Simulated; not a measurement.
A first try at an atomisation energy of CCu, using the program's Python interface.

Script `ccu.py`:
```python
from collections import Counter
import logging
import sys

import dft as az

logging.basicConfig(stream=sys.stdout, format='[%(levelname)s] %(message)s')
log = logging.getLogger('run')
log.setLevel(logging.INFO)


def total_energy(molecule, charge=0, unpaired=0):
    calc = (
        molecule.calculation()
        .basis(gaussian='def2-SVPD')
        .functional('r2scan0')
    )
    if charge:
        calc = calc.charge(charge)
    if unpaired:
        calc = calc.spin('collinear', total=unpaired)
    return calc.report['free_energy_ev']

GEOMETRY = '''
Cu    0.00000    0.00000    0.00000
C     0.00000    0.00000    1.84500
'''


def main() -> None:
    molecule = az.Crystal.molecule()
    for line in GEOMETRY.strip().splitlines():
        symbol, *xyz = line.split()
        molecule = molecule.atom(symbol, [float(v) for v in xyz])

    unpaired = {'Cu': 1, 'C': 2}
    counts = Counter(site.symbol for site in molecule.cartesian_sites)
    atom_energy = {s: total_energy(az.Crystal.molecule().atom(s, (0, 0, 0)), 0, unpaired[s]) for s in counts}
    whole = total_energy(molecule, 0, 1)
    for s, e in atom_energy.items():
        log.info(f'{s:2s} x{counts[s]}  {e:14.5f} eV')
    log.info(f'CCu: {whole:.5f} eV')
    split = sum(counts[s] * e for s, e in atom_energy.items()) - whole
    log.info(f'atomisation energy (no zero-point term): {split:.3f} eV, {split / sum(counts.values()):.3f} eV an atom')


if __name__ == '__main__':
    main()
```

Running `python ccu.py` prints:
```text
Traceback (most recent call last):
  File "ccu.py", line 48, in <module>
    main()
    ~~~~^^
  File "ccu.py", line 38, in main
    atom_energy = {s: total_energy(az.Crystal.molecule().atom(s, (0, 0, 0)), 0, unpaired[s]) for s in counts}
                      ~~~~~~~~~~~~^^^^^^^^^^^^^^^^^^^^^^^^^^^^^^^^^^^^^^^^^^^^^^^^^^^^^^^^^^
  File "ccu.py", line 22, in total_energy
    return calc.report['free_energy_ev']
           ^^^^^^^^^^^
AttributeError: 'Calculation' object has no attribute 'report'
```

Find the fault and give the corrected script.

The fault: the calculation is never run. Mended:

```diff
--- before
+++ after
@@ -21,3 +21,3 @@
         calc = calc.spin('collinear', total=unpaired)
-    return calc.report['free_energy_ev']
+    return calc.run(threads=1, pin='off').report['free_energy_ev']
```

The mended script runs so:

Output of `python ccu.py`:
```text
[INFO] Cu x1    -44631.27986 eV
[INFO] C  x1     -1028.29590 eV
[INFO] CCu: -45662.04557 eV
[INFO] atomisation energy (no zero-point term): 2.470 eV, 1.235 eV an atom
```

Total energies depend on the basis set; only differences at equal settings carry meaning. The geometry is a force-field or estimated start, not a minimum of this method, and the basis set is short of its limit. All parts are taken at fixed geometry, without zero-point energy. The species is open-shell (spin multiplicity 2). The expectation value of S² is noticeably off S(S+1) in at least one run, so that state is spin-contaminated. The spin state was assumed, and another may lie lower. Hardware and time: 37 s on 1 thread of Arm Neoverse V1 (shared host), peak memory 0.23 GiB.
